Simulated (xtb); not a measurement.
# SnNH2F (SMILES [NH2][Sn][F]) at GFN1-xTB (ddCOSMO furane)

Aim: a structure relaxation of SnNH2F. 

Program for the calculation: xtb 6.7.1.

6 further runs of the same task are left out: 1 that didn't finish, 5 set aside as unsound or not needed.

## (1) Starting point

SnNH2F: 5 atoms, total charge 0, spin state singlet. As SMILES, `[NH2][Sn][F]`. The shape is that of a PBE0-D4/def2-TZVP optimisation. This is one conformer, not always the lowest. The run starts from this shape.

Bond lengths: N1–Sn2 2.003 Å, Sn2–F3 1.951 Å, N1–H4 1.008 Å, N1–H5 1.010 Å. Angles: N1–Sn2–F3 92.0°, Sn2–N1–H4 126.2°, Sn2–N1–H5 121.8°, H4–N1–H5 112.0°.

## (2) A geometry optimisation at GFN1-xTB (ddCOSMO furane)

Contents of xtb.inp:

```
$chrg 0
$spin 0
$end
```

Contents of geo.gen:

```
5 C
 N Sn F H
   1  1     -0.30290000      0.49550000     -0.39330000
   2  2      0.33890000     -0.05370000      1.42320000
   3  3      0.96690000     -1.77590000      0.75430000
   4  4     -0.74680000      1.36930000     -0.62910000
   5  4     -0.20620000     -0.10890000     -1.19660000
```

Command:

```bash
$ xtb geo.gen -I xtb.inp --gfn 1 --cosmo furane -o sloppy --wbo | tee run.log
```

The log of the run:

```text
* xtb version 6.7.1
   ID    Z sym.   atoms
    1    7 N      1
    2   50 Sn     2
    3    9 F      3
    4    1 H      4, 5

           -------------------------------------------------
          |                Calculation Setup                |
           -------------------------------------------------

          program call               : xtb geo.gen -I xtb.inp --gfn 1 --cosmo furane -o sloppy --wbo
          coordinate file            : geo.gen
          omp threads                :                     1

           -------------------------------------------------
          |                 G F N 1 - x T B                 |
           -------------------------------------------------

      * Hamiltonian:
        H0-scaling (s, p, d)           1.850000    2.250000    2.000000
        zeta-weighting                 0.000000
      * Dispersion:
        s8                             2.400000
        a1                             0.630000
        a2                             5.000000
        s9                             0.000000
      * Repulsion:
        kExp                           1.500000
        rExp                           1.000000
      * Coulomb:
        alpha                          2.000000
        third order                    atomic
        anisotropic                    false
      * Halogen bond correction:
        rad-scale                      1.300000
        damping                        0.440000

      * Solvation model:               COSMO
        Solvent                        furane
        Parameter file                 internal GFN1-xTB/ALPB+COSMO
        Dielectric constant                2.9400E+00
        Reference state                gsolv [1 M gas/solution]
        Free energy shift                  0.0000E+00 Eh       0.0000E+00 kcal/mol
        Temperature                        2.9815E+02 K
        Density                            9.3600E-01 kg/L
        Solvent mass                       6.8070E+01 g/mol
        vdW Radii scaling                  1.0000E+00
        Surface tension                    1.0000E-05 Eh       1.5569E+01 dyn/cm
        Grid points                               230 per atom

          ...................................................
          :                      SETUP                      :
          :.................................................:
          :  # basis functions                  22          :
          :  # atomic orbitals                  21          :
          :  # shells                           11          :
          :  # electrons                        18          :
          :  # halogen bonds                     0          :
          :  max. iterations                   250          :
          :  Hamiltonian                  GFN1-xTB          :
          :  restarted?                      false          :
          :  GBSA solvation                   true          :
          :  PC potential                    false          :
          :  electronic temp.          300.0000000     K    :
          :  accuracy                    1.0000000          :
          :  -> integral cutoff          0.2500000E+02      :
          :  -> integral neglect         0.1000000E-07      :
          :  -> SCF convergence          0.1000000E-05 Eh   :
          :  -> wf. convergence          0.2000000E-04 e    :
          :  Broyden damping             0.4000000          :
          :  net charge                          0          :
          :  unpaired electrons                  0          :
          ...................................................

 iter      E             dE          RMSdq      gap      omega  full diag
   1    -11.9985664 -0.119986E+02  0.542E+00    3.00       0.0  T
   2    -12.0190804 -0.205140E-01  0.411E+00    3.94       1.0  T
   3    -12.0205978 -0.151742E-02  0.135E+00    3.73       1.0  T
[... 6 lines of this table left out ...]
  10    -12.0210116 -0.212858E-07  0.149E-06    3.81   29961.4  T

   *** convergence criteria satisfied after 10 iterations ***

         #    Occupation            Energy/Eh            Energy/eV
      -------------------------------------------------------------
         1        2.0000           -0.9412996             -25.6141
       ...           ...                  ...                  ...
         3        2.0000           -0.7105441             -19.3349
         4        2.0000           -0.5298867             -14.4189
         5        2.0000           -0.4889470             -13.3049
[... 8 lines of this table left out ...]
        14                         -0.0567959              -1.5455
       ...                                ...                  ...
        21                          0.6612730              17.9942
      -------------------------------------------------------------
                  HL-Gap            0.1398534 Eh            3.8056 eV
             Fermi-level           -0.3299886 Eh           -8.9794 eV

 SCC (total)                   0 d,  0 h,  0 min,  0.022 sec
 SCC setup                      ...        0 min,  0.000 sec (  1.204%)
 Dispersion                     ...        0 min,  0.000 sec (  0.106%)
 classical contributions        ...        0 min,  0.000 sec (  0.022%)
 integral evaluation            ...        0 min,  0.001 sec (  2.839%)
 iterations                     ...        0 min,  0.018 sec ( 80.200%)
 molecular gradient             ...        0 min,  0.002 sec (  9.309%)
 printout                       ...        0 min,  0.001 sec (  6.261%)

[... 3 lines left out ...]
         :: total energy             -11.978441854092 Eh    ::
[... 37 lines left out ...]
          :   energy convergence         0.1000000E-03 Eh   :
          :   grad. convergence          0.6000000E-02 Eh/α :
[... 26 lines left out ...]
 * total energy  :   -11.9784419 Eh     change        0.6246559E-10 Eh
[... 18 lines left out ...]
 * total energy  :   -11.9801211 Eh     change       -0.1679261E-02 Eh
[... 17 lines left out ...]
 * total energy  :   -11.9802590 Eh     change       -0.1379163E-03 Eh
[... 17 lines left out ...]
 * total energy  :   -11.9803001 Eh     change       -0.4104367E-04 Eh
[... 4 lines left out ...]
   *** GEOMETRY OPTIMIZATION CONVERGED AFTER 4 ITERATIONS ***
[... 2 lines left out ...]
 total energy gain   :        -0.0018582 Eh       -1.1661 kcal/mol
[... 15 lines left out ...]
 final structure:
[... 25 lines left out ...]
          |                Final Singlepoint                |
[... 19 lines left out ...]
          :  -> SCF convergence          0.1000000E-05 Eh   :
          :  -> wf. convergence          0.2000000E-04 e    :
[... 5 lines left out ...]
 iter      E             dE          RMSdq      gap      omega  full diag
   1    -12.0224593 -0.120225E+02  0.366E-07    3.54       0.0  T
   2    -12.0224593 -0.156966E-08  0.140E-07    3.54  100000.0  T
   3    -12.0224593 -0.771543E-10  0.772E-08    3.54  100000.0  T

   *** convergence criteria satisfied after 3 iterations ***

         #    Occupation            Energy/Eh            Energy/eV
      -------------------------------------------------------------
         1        2.0000           -0.9437370             -25.6804
       ...           ...                  ...                  ...
         3        2.0000           -0.7109089             -19.3448
         4        2.0000           -0.5253102             -14.2944
         5        2.0000           -0.4859869             -13.2244
[... 8 lines of this table left out ...]
        14                         -0.0589716              -1.6047
       ...                                ...                  ...
        21                          0.6214510              16.9105
      -------------------------------------------------------------
                  HL-Gap            0.1299863 Eh            3.5371 eV
             Fermi-level           -0.3310971 Eh           -9.0096 eV

 SCC (total)                   0 d,  0 h,  0 min,  0.007 sec
 SCC setup                      ...        0 min,  0.000 sec (  2.772%)
 Dispersion                     ...        0 min,  0.000 sec (  0.173%)
 classical contributions        ...        0 min,  0.000 sec (  0.063%)
 integral evaluation            ...        0 min,  0.001 sec (  8.440%)
 iterations                     ...        0 min,  0.003 sec ( 39.516%)
 molecular gradient             ...        0 min,  0.002 sec ( 28.044%)
 printout                       ...        0 min,  0.002 sec ( 20.822%)

         :::::::::::::::::::::::::::::::::::::::::::::::::::::
         ::                     SUMMARY                     ::
         :::::::::::::::::::::::::::::::::::::::::::::::::::::
         :: total energy             -11.980300074379 Eh    ::
         :: w/o Gsasa/hb/shift       -11.971662486285 Eh    ::
         :: gradient norm              0.001369873658 Eh/a0 ::
         :: HOMO-LUMO gap              3.537105953272 eV    ::
         ::.................................................::
         :: SCC energy               -12.022459264181 Eh    ::
         :: -> electrostatic           0.070948170975 Eh    ::
         :: -> Gsolv                  -0.016300607233 Eh    ::
         ::    -> Gelec               -0.007663019139 Eh    ::
         ::    -> Gsasa               -0.008637588094 Eh    ::
         ::    -> Ghb                  0.000000000000 Eh    ::
         ::    -> Gshift               0.000000000000 Eh    ::
         :: repulsion energy           0.043206814218 Eh    ::
         :: dispersion energy         -0.001047624415 Eh    ::
         :: halogen bond corr.         0.000000000000 Eh    ::
         :: add. restraining           0.000000000000 Eh    ::
         :: total charge               0.000000000000 e     ::
         :::::::::::::::::::::::::::::::::::::::::::::::::::::

           -------------------------------------------------
          |                Property Printout                |
           -------------------------------------------------

    * Orbital Energies and Occupations

         #    Occupation            Energy/Eh            Energy/eV
      -------------------------------------------------------------
         1        2.0000           -0.9437370             -25.6804
         2        2.0000           -0.7515617             -20.4510
         3        2.0000           -0.7109089             -19.3448
[... 17 lines of this table left out ...]
        21                          0.6214510              16.9105
      -------------------------------------------------------------
                  HL-Gap            0.1299863 Eh            3.5371 eV
             Fermi-level           -0.3310971 Eh           -9.0096 eV

  Mulliken/CM5 charges         n(s)   n(p)   n(d)
     1     -0.58168 -1.03212   1.474  4.108  0.000
     2      0.63046  0.72445   1.981  1.100  0.288
     3     -0.44679 -0.47037   1.838  5.609  0.000
     4      0.19485  0.38497   0.805  0.000  0.000
     5      0.20316  0.39307   0.797  0.000  0.000

Wiberg/Mayer (AO) data.
largest (>0.10) Wiberg bond orders for each atom

 ---------------------------------------------------------------------------
     #   Z sym  total        # sym  WBO       # sym  WBO       # sym  WBO
 ---------------------------------------------------------------------------
     1   7      3.152 --     2      1.239     4      0.947     5      0.944
     2  50      2.199 --     1      1.239     3      0.944
     3   9      0.973 --     2      0.944
     4   1      0.961 --     1      0.947
     5   1      0.957 --     1      0.944
 ---------------------------------------------------------------------------

Topologies differ in total number of bonds
Writing topology from bond orders to xtbtopo.mol

 dipole moment from electron density (au)
     X       Y       Z
  -0.5352   1.8229   1.2467  total (Debye):    5.776

           -------------------------------------------------
          |                Geometry Summary                 |
           -------------------------------------------------

      molecular mass/u    :      153.7311005
   center of mass at/Å    :        0.3582720      -0.2129214       1.1775010
  moments of inertia/u·Å² :        0.5647212E+02   0.7758351E+02   0.1340555E+03
rotational constants/cm⁻¹ :        0.2985125E+00   0.2172837E+00   0.1257511E+00

 * 2 selected distances

     #   Z          #   Z                                           value/Å
     1   7          4   1                                         1.0031311 (min)
     1   7          5   1                                         1.0044359 (max)

 * 1 distinct bonds (by element types)

   Z      Z             #   av. dist./Å        max./Å        min./Å
   1 H    7 N           2     1.0037835     1.0044359     1.0031311

optimized geometry written to: xtbopt.gen

           -------------------------------------------------
          | TOTAL ENERGY              -11.980300074379 Eh   |
          | GRADIENT NORM               0.001369873658 Eh/α |
          | HOMO-LUMO GAP               3.537105953272 eV   |
           -------------------------------------------------

------------------------------------------------------------------------
------------------------------------------------------------------------
 total:
 * wall-time:     0 d,  0 h,  0 min,  0.087 sec
 *  cpu-time:     0 d,  0 h,  0 min,  0.086 sec
 * ratio c/w:     0.998 speedup
 SCF:
 * wall-time:     0 d,  0 h,  0 min,  0.022 sec
 *  cpu-time:     0 d,  0 h,  0 min,  0.022 sec
 * ratio c/w:     1.000 speedup
 ANC optimizer:
 * wall-time:     0 d,  0 h,  0 min,  0.060 sec
 *  cpu-time:     0 d,  0 h,  0 min,  0.060 sec
 * ratio c/w:     0.997 speedup
```

Standard error:

```text
normal termination of xtb
```

It took 0.099 s on 1 thread of Arm Neoverse V1, shared host.

Step by step:

```csv
step,energy from the first frame kept (eV)
0,0.0000
1,-0.0457
2,-0.0494
3,-0.0506
```

After the run. Bond lengths: N1–Sn2 2.060 Å, Sn2–F3 1.994 Å, N1–H4 1.003 Å, N1–H5 1.004 Å. Angles: N1–Sn2–F3 91.8°, Sn2–N1–H4 125.6°, Sn2–N1–H5 125.5°, H4–N1–H5 108.9°.

## (3) What came out

At GFN1-xTB (ddCOSMO furane):

| quantity | value |
| --- | --- |
| total energy at the end | -11.98030 Eh |
| dipole moment | 5.78 D |
| HOMO energy | -10.78 eV |
| LUMO energy | -7.24 eV |
| HOMO–LUMO gap | 3.54 eV |
| dispersion energy | -2.75 kJ/mol |
| solvent term in the energy | -42.8 kJ/mol |

**Reading.** At the final geometry: Bond lengths: N1–Sn2 2.060 Å, Sn2–F3 1.994 Å, N1–H4 1.003 Å, N1–H5 1.004 Å. Angles: N1–Sn2–F3 91.8°, Sn2–N1–H4 125.6°, Sn2–N1–H5 125.5°, H4–N1–H5 108.9°. The optimisation took 4 steps and changed the energy by -0.051 eV. Mulliken charges run from -0.58 on N1 to +0.63 on Sn2.
